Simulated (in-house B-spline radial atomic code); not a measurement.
# Hs²¹⁺: excited configurations in jj coupling

Aim: the energies of several excited configurations of Hs²¹⁺ above a reference configuration, each from its own self-consistent run.

Method: Dirac-Hartree-Fock, average of configuration, Fermi nucleus, basis-set limit. Code: in-house B-spline radial atomic code version 1.

**1. Starting point**

- element: hassium (Z = 108)
- charge: +21
- electrons: 87
- configuration: 1s2 2s2 2p6 3s2 3p6 3d10 4s2 4p6 4d10 4f14 5s2 5p6 5d10 5f-6 5f+1 6s2
- Hamiltonian: Dirac-Coulomb
- nucleus: Fermi, rms radius 5.967 fm

In configurations, a minus sign after the shell means j = l − 1/2 and a plus sign j = l + 1/2; the count of electrons follows.

The configuration is taken from the isoelectronic series, and need not be the lowest at this charge.

Input settings:

```ini
Z = 108
electrons = 87.0
configuration = 1s2 2s2 2p6 3s2 3p6 3d10 4s2 4p6 4d10 4f14 5s2 5p6 5d10 5f-6 5f+1 6s2
hamiltonian = dirac
method = hf
spin_polarised = False
nucleus = fermi
rms_radius = 5.966643181944908
mass_number = 269
atomic_mass = 269.133649
speed_of_light = 137.035999084
```

This reference run was done before. Its total energy is -42683.739625 hartree, and its levels are (the highest eight at most):

```csv
orbital,occupation,energy (eV),<r> (bohr)
5s1/2,2,-1147.68,0.4855
5p1/2,2,-1045.03,0.4959
5p3/2,4,-867.12,0.5685
5d3/2,4,-716.99,0.5968
5d5/2,6,-679.08,0.6181
6s1/2,2,-517.27,0.9016
5f5/2,6,-500.08,0.6793
5f7/2,1,-491.22,0.6907
```

**2. Configuration 1s2 2s2 2p6 3s2 3p6 3d10 4s2 4p6 4d10 4f14 5s2 5p6 5d10 5f-1 5f+5 6s2 9g-1**

Input settings:

```ini
Z = 108
electrons = 87.0
configuration = 1s2 2s2 2p6 3s2 3p6 3d10 4s2 4p6 4d10 4f14 5s2 5p6 5d10 5f-1 5f+5 6s2 9g-1
hamiltonian = dirac
method = hf
spin_polarised = False
nucleus = fermi
rms_radius = 5.966643181944908
mass_number = 269
atomic_mass = 269.133649
speed_of_light = 137.035999084
```

Main fields of the result record, rounded:

```text
{
  "status": "converged",
  "scf [iteration, energy, orbital gradient]": [
    [1, -42602.9270677, 3.45],
    [2, -42660.6945259, 0.841],
    [3, -42667.1795116, 0.273],
    [4, -42667.7744292, 0.0955],
    [5, -42667.8366944, 0.0279],
    [6, -42667.8448964, 0.00633],
    [7, -42667.845071, 0.00012],
    [8, -42667.845071, 6.64e-06],
    [9, -42667.845071, 1.73e-07]
  ],
  "energy [hartree]": {"total": -42667.845071, "kinetic": 58581.5856599, "nuclear": -114378.728456, "coulomb": 13735.5671282, "exact_exchange": -606.269402992},
  "breit [hartree]": {"gaunt": 76.72994, "retardation": -7.852305, "frequency_dependence": -2.163205},
  "qed [hartree]": {"self_energy": 71.5442, "uehling": -23.74119, "wichmann_kroll": 1.466483},
  "recoil [hartree]": 0.04415697,
  "total_with_corrections [hartree]": -42551.8169886,
  "orbitals [hartree, bohr; first row names the columns]": [
    ["name", "occ", "eps", "<r>"],
    ["1s1/2", 2.0, -6431.2609, 0.010518],
    ["2s1/2", 2.0, -1307.2215, 0.043179],
    ["2p1/2", 2.0, -1268.9022, 0.033925],
    ["2p3/2", 4.0, -944.11257, 0.046569],
    ["3s1/2", 2.0, -364.28793, 0.11379],
    ["3p1/2", 2.0, -346.3209, 0.1057],
    ["3p3/2", 4.0, -267.86316, 0.12814],
    ["3d3/2", 4.0, -240.39234, 0.10958],
    ["3d5/2", 6.0, -226.51334, 0.11582],
    ["4s1/2", 2.0, -117.124, 0.24424],
    ["4p1/2", 2.0, -108.50246, 0.24033],
    ["4p3/2", 4.0, -86.185037, 0.28065],
    ["4d3/2", 4.0, -72.847057, 0.27251],
    ["4d5/2", 6.0, -69.093899, 0.28367],
    ["4f5/2", 6.0, -51.545381, 0.2638],
    ["4f7/2", 8.0, -50.533674, 0.26883],
    ["5s1/2", 2.0, -43.221074, 0.48441],
    ["5p1/2", 2.0, -39.270395, 0.49364],
    ["5p3/2", 4.0, -32.943929, 0.56646],
    ["5d3/2", 4.0, -26.914308, 0.59282],
    ["5d5/2", 6.0, -26.141636, 0.61424],
    ["5f5/2", 1.0, -19.198027, 0.67142],
    ["5f7/2", 5.0, -19.038573, 0.68132],
    ["6s1/2", 2.0, -19.763266, 0.89232],
    ["9g7/2", 1.0, -3.3388413, 4.469]
  ],
  "sum_r [bohr^k]": {"-1": 1059.67, "1": 31.67386, "2": 37.15817},
  "energy_minus_base [hartree]": 15.8945544,
  "energy_minus_base_with_corrections [hartree]": 15.8769539
}
```

It took 1.4 s on 1 thread, shared host.

energy_minus_base is the energy less that of the reference run.

**3. 1s2 2s2 2p6 3s2 3p6 3d10 4s2 4p6 4d10 4f14 5s2 5p6 5d10 5f-4 5f+3 6s2**

Input settings:

```ini
Z = 108
electrons = 87.0
configuration = 1s2 2s2 2p6 3s2 3p6 3d10 4s2 4p6 4d10 4f14 5s2 5p6 5d10 5f-4 5f+3 6s2
hamiltonian = dirac
method = hf
spin_polarised = False
nucleus = fermi
rms_radius = 5.966643181944908
mass_number = 269
atomic_mass = 269.133649
speed_of_light = 137.035999084
```

Result record:

```text
{
  "status": "converged",
  "scf [iteration, energy, orbital gradient]": [
    [1, -42618.5783004, 3.45],
    [2, -42674.998355, 0.872],
    [3, -42682.4569194, 0.27],
    [4, -42683.1063014, 0.0941],
    [5, -42683.1690466, 0.0292],
    [6, -42683.1782782, 0.00685],
    [7, -42683.178497, 0.000139],
    [8, -42683.178497, 8.55e-06],
    [9, -42683.178497, 2.96e-07]
  ],
  "energy [hartree]": {"total": -42683.178497, "kinetic": 58596.3019963, "nuclear": -114501.367957, "coulomb": 13829.4444843, "exact_exchange": -607.557020549},
  "breit [hartree]": {"gaunt": 76.74156, "retardation": -7.852278, "frequency_dependence": -2.162502},
  "qed [hartree]": {"self_energy": 71.53757, "uehling": -23.73986, "wichmann_kroll": 1.466404},
  "recoil [hartree]": 0.04415319,
  "total_with_corrections [hartree]": -42567.1434579,
  "orbitals [hartree, bohr; first row names the columns]": [
    ["name", "occ", "eps", "<r>"],
    ["1s1/2", 2.0, -6430.1116, 0.010518],
    ["2s1/2", 2.0, -1306.0487, 0.043178],
    ["2p1/2", 2.0, -1267.736, 0.033925],
    ["2p3/2", 4.0, -942.93651, 0.046568],
    ["3s1/2", 2.0, -363.10604, 0.1138],
    ["3p1/2", 2.0, -345.16676, 0.10571],
    ["3p3/2", 4.0, -266.67096, 0.12815],
    ["3d3/2", 4.0, -239.26896, 0.1096],
    ["3d5/2", 6.0, -225.29673, 0.11583],
    ["4s1/2", 2.0, -115.996, 0.2443],
    ["4p1/2", 2.0, -107.3865, 0.24039],
    ["4p3/2", 4.0, -85.068598, 0.28075],
    ["4d3/2", 4.0, -71.748526, 0.27271],
    ["4d5/2", 6.0, -67.972201, 0.28378],
    ["4f5/2", 6.0, -50.49459, 0.26388],
    ["4f7/2", 8.0, -49.372725, 0.26914],
    ["5s1/2", 2.0, -42.200045, 0.48545],
    ["5p1/2", 2.0, -38.354454, 0.49543],
    ["5p3/2", 4.0, -31.927191, 0.56849],
    ["5d3/2", 4.0, -26.200797, 0.59638],
    ["5d5/2", 6.0, -25.083532, 0.61793],
    ["5f5/2", 4.0, -18.349135, 0.6789],
    ["5f7/2", 3.0, -18.098636, 0.68996],
    ["6s1/2", 2.0, -19.018086, 0.9013]
  ],
  "sum_r [bohr^k]": {"-1": 1060.806, "1": 27.98572, "2": 15.20616},
  "energy_minus_base [hartree]": 0.561128449,
  "energy_minus_base_with_corrections [hartree]": 0.550484628
}
```

Run time: 1.1 s. Hardware: 1 thread, shared host.

**4. Configuration 1s2 2s2 2p6 3s2 3p6 3d10 4s2 4p6 4d10 4f14 5s2 5p6 5d10 5f-3 5f+4 6s2**

The settings differ from step 3 so:

```diff
@@ -2,3 +2,3 @@
 electrons = 87.0
-configuration = 1s2 2s2 2p6 3s2 3p6 3d10 4s2 4p6 4d10 4f14 5s2 5p6 5d10 5f-4 5f+3 6s2
+configuration = 1s2 2s2 2p6 3s2 3p6 3d10 4s2 4p6 4d10 4f14 5s2 5p6 5d10 5f-3 5f+4 6s2
 hamiltonian = dirac
```

Result record:

```text
{
  "status": "converged",
  "scf [iteration, energy, orbital gradient]": [
    [1, -42618.404119, 3.45],
    [2, -42674.7334625, 0.872],
    [3, -42682.2308415, 0.268],
    [4, -42682.8817696, 0.0937],
    [5, -42682.9444779, 0.0293],
    [6, -42682.9537409, 0.0068],
    [7, -42682.953964, 0.000136],
    [8, -42682.953964, 8.33e-06],
    [9, -42682.953964, 2.95e-07]
  ],
  "energy [hartree]": {"total": -42682.953964, "kinetic": 58595.7463165, "nuclear": -114499.394811, "coulomb": 13828.0013366, "exact_exchange": -607.306806497},
  "breit [hartree]": {"gaunt": 76.73628, "retardation": -7.852309, "frequency_dependence": -2.162619},
  "qed [hartree]": {"self_energy": 71.53848, "uehling": -23.73993, "wichmann_kroll": 1.466408},
  "recoil [hartree]": 0.04415362,
  "total_with_corrections [hartree]": -42566.9234911,
  "orbitals [hartree, bohr; first row names the columns]": [
    ["name", "occ", "eps", "<r>"],
    ["1s1/2", 2.0, -6430.1306, 0.010518],
    ["2s1/2", 2.0, -1306.0688, 0.043178],
    ["2p1/2", 2.0, -1267.7557, 0.033925],
    ["2p3/2", 4.0, -942.95717, 0.046568],
    ["3s1/2", 2.0, -363.12442, 0.1138],
    ["3p1/2", 2.0, -345.17499, 0.10571],
    ["3p3/2", 4.0, -266.69527, 0.12815],
    ["3d3/2", 4.0, -239.26651, 0.10959],
    ["3d5/2", 6.0, -225.32997, 0.11583],
    ["4s1/2", 2.0, -116.01086, 0.2443],
    ["4p1/2", 2.0, -107.39654, 0.24039],
    ["4p3/2", 4.0, -85.084621, 0.28075],
    ["4d3/2", 4.0, -71.756531, 0.27268],
    ["4d5/2", 6.0, -67.990883, 0.2838],
    ["4f5/2", 6.0, -50.48381, 0.26392],
    ["4f7/2", 8.0, -49.405558, 0.2691],
    ["5s1/2", 2.0, -42.210819, 0.48541],
    ["5p1/2", 2.0, -38.328632, 0.49518],
    ["5p3/2", 4.0, -31.957004, 0.56849],
    ["5d3/2", 4.0, -26.125861, 0.59618],
    ["5d5/2", 6.0, -25.146678, 0.61785],
    ["5f5/2", 3.0, -18.334194, 0.67889],
    ["5f7/2", 4.0, -18.121364, 0.68962],
    ["6s1/2", 2.0, -19.022137, 0.90116]
  ],
  "sum_r [bohr^k]": {"-1": 1060.788, "1": 27.99306, "2": 15.21763},
  "energy_minus_base [hartree]": 0.78566145,
  "energy_minus_base_with_corrections [hartree]": 0.770451464
}
```

Run time: 1.1 s. Hardware: 1 thread, shared host.

**5. Run with 1s2 2s2 2p6 3s2 3p6 3d10 4s2 4p6 4d10 4f14 5s2 5p6 5d10 5f-2 5f+5 6s2**

The settings differ from step 4 so:

```diff
@@ -2,3 +2,3 @@
 electrons = 87.0
-configuration = 1s2 2s2 2p6 3s2 3p6 3d10 4s2 4p6 4d10 4f14 5s2 5p6 5d10 5f-3 5f+4 6s2
+configuration = 1s2 2s2 2p6 3s2 3p6 3d10 4s2 4p6 4d10 4f14 5s2 5p6 5d10 5f-2 5f+5 6s2
 hamiltonian = dirac
```

Result record:

```text
{
  "status": "converged",
  "scf [iteration, energy, orbital gradient]": [
    [1, -42618.2592187, 3.45],
    [2, -42674.6381865, 0.87],
    [3, -42682.0492689, 0.268],
    [4, -42682.694774, 0.094],
    [5, -42682.7574563, 0.0292],
    [6, -42682.7666016, 0.00678],
    [7, -42682.7668194, 0.000132],
    [8, -42682.7668195, 7.41e-06],
    [9, -42682.7668195, 2.3e-07]
  ],
  "energy [hartree]": {"total": -42682.7668195, "kinetic": 58595.2250146, "nuclear": -114497.523959, "coulomb": 13827.0788731, "exact_exchange": -607.546748049},
  "breit [hartree]": {"gaunt": 76.73152, "retardation": -7.852341, "frequency_dependence": -2.162737},
  "qed [hartree]": {"self_energy": 71.53939, "uehling": -23.73999, "wichmann_kroll": 1.466412},
  "recoil [hartree]": 0.04415411,
  "total_with_corrections [hartree]": -42566.7404065,
  "orbitals [hartree, bohr; first row names the columns]": [
    ["name", "occ", "eps", "<r>"],
    ["1s1/2", 2.0, -6430.1486, 0.010518],
    ["2s1/2", 2.0, -1306.088, 0.043178],
    ["2p1/2", 2.0, -1267.7744, 0.033925],
    ["2p3/2", 4.0, -942.97681, 0.046568],
    ["3s1/2", 2.0, -363.14178, 0.1138],
    ["3p1/2", 2.0, -345.18217, 0.1057],
    ["3p3/2", 4.0, -266.71858, 0.12815],
    ["3d3/2", 4.0, -239.26302, 0.10959],
    ["3d5/2", 6.0, -225.36221, 0.11583],
    ["4s1/2", 2.0, -116.02482, 0.2443],
    ["4p1/2", 2.0, -107.40568, 0.24039],
    ["4p3/2", 4.0, -85.099802, 0.28075],
    ["4d3/2", 4.0, -71.763682, 0.27266],
    ["4d5/2", 6.0, -68.008733, 0.28382],
    ["4f5/2", 6.0, -50.472172, 0.26396],
    ["4f7/2", 8.0, -49.437566, 0.26906],
    ["5s1/2", 2.0, -42.220962, 0.48538],
    ["5p1/2", 2.0, -38.302189, 0.49494],
    ["5p3/2", 4.0, -31.986292, 0.56849],
    ["5d3/2", 4.0, -26.050398, 0.59598],
    ["5d5/2", 6.0, -25.20936, 0.61777],
    ["5f5/2", 2.0, -18.318794, 0.67888],
    ["5f7/2", 5.0, -18.143659, 0.68928],
    ["6s1/2", 2.0, -19.025913, 0.90103]
  ],
  "sum_r [bohr^k]": {"-1": 1060.77, "1": 27.99991, "2": 15.22824},
  "energy_minus_base [hartree]": 0.972805965,
  "energy_minus_base_with_corrections [hartree]": 0.953536016
}
```

It took 1.1 s on 1 thread, shared host.

**6. The excitation energies**

| net move | configuration | energy above the reference (eV) | with Breit, QED, recoil (eV) | largest <r> (bohr) |
| --- | --- | --- | --- | --- |
| 2×5f5/2 → 2×5f7/2 | 1s2 2s2 2p6 3s2 3p6 3d10 4s2 4p6 4d10 4f14 5s2 5p6 5d10 5f-4 5f+3 6s2 | 15.269 | 14.979 | 0.901 |
| 3×5f5/2 → 3×5f7/2 | 1s2 2s2 2p6 3s2 3p6 3d10 4s2 4p6 4d10 4f14 5s2 5p6 5d10 5f-3 5f+4 6s2 | 21.379 | 20.965 | 0.901 |
| 4×5f5/2 → 4×5f7/2 | 1s2 2s2 2p6 3s2 3p6 3d10 4s2 4p6 4d10 4f14 5s2 5p6 5d10 5f-2 5f+5 6s2 | 26.471 | 25.947 | 0.901 |
| 5×5f5/2 → 4×5f7/2, 9g7/2 | 1s2 2s2 2p6 3s2 3p6 3d10 4s2 4p6 4d10 4f14 5s2 5p6 5d10 5f-1 5f+5 6s2 9g-1 | 432.51 | 432.03 | 4.47 |

What this shows: At the bottom stands 2×5f5/2 → 2×5f7/2 (15.269 eV), at the top 5×5f5/2 → 4×5f7/2, 9g7/2 (432.51 eV). These are averages over configurations, without correlation, not spectroscopic levels.
